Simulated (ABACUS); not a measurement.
**NiMoIrPdW: single point with PBE**

Crystal: NiMoIrPdW.

```
Ni Mo Pd Ir W
1.0
     2.76078    0.00000    0.00000
    -1.38039    2.39090    0.00000
     0.00000    0.00000   11.34051
Ni Mo Pd Ir W
1 1 1 1 1
Direct
  0.00000 0.00000 0.70917
  0.66667 0.33333 0.29425
  0.66667 0.33333 0.89901
  0.00000 0.00000 0.10604
  0.66667 0.33333 0.52921
```

The cell was built by a generator and needn't be a form met in nature.

| Item | Value |
| --- | --- |
| Program | ABACUS 3.10.1 |
| Task | single point |
| Functional | PBE |
| Potentials or basis | PseudoDojo NC SR 0.5 PBE stringent |
| Cutoff | 1429 eV |
| Density cutoff | 5714 eV |
| Basis | DZP LCAO (the cutoffs set its grid) |
| k mesh | 8 × 8 × 2 |
| Occupations | fermi-dirac, width 0.05 eV |
| Spin | collinear spin, ferromagnetic start |
| Starting moments | [1.0, 1.0, 0.0, 0.6, 0.0] μB |
| Radial cutoff of the potentials (pseudo_rcut) | 7 bohr |
| SCF threshold on the density | 1e-07 |
| Max SCF steps | 100 |
| Eigensolver | genelpa |
| Mixing | broyden |
| Mixing share | 0.4 |
| Symmetry key | 1 |

```yaml
Pressure: 0.6 GPa
Largest_force: 0.407 eV/Å
Band_gap_on_the_k_mesh: none (metal or under the smearing width)
Net_moment: 0.00 μB per cell
Absolute_moment: 0.00 μB per cell
Mulliken_charges: Ni -0.18; Mo +0.08; Pd +0.12; Ir -0.20; W +0.17 e
```

Forces in eV/Å, atoms in the order of the input:
```
Ni   0.000  0.000  0.140
Mo   0.000  0.000  0.293
Pd   0.000  0.000  0.009
Ir   0.000  0.000 -0.407
W    0.000  0.000 -0.036
```

Stress tensor (GPa, compression positive):
```
0.76 0.00 0.00
0.00 0.76 0.00
0.00 0.00 0.25
```

Wall time 100 s on 4 MPI ranks on AMD EPYC 7R43 64-Core Processor (Zen 3), with other jobs on the host, peak memory 1.8 GiB a rank.

Caveat: the atomic orbitals were generated for these runs and aren't a published set; Mulliken charges move with the basis; this set's palladium file may shift the pressure by some GPa; the basis of atomic orbitals isn't converged, which shifts pressures, moduli and gaps. Spin-orbit coupling is left out, which matters for the levels of Ir, W.
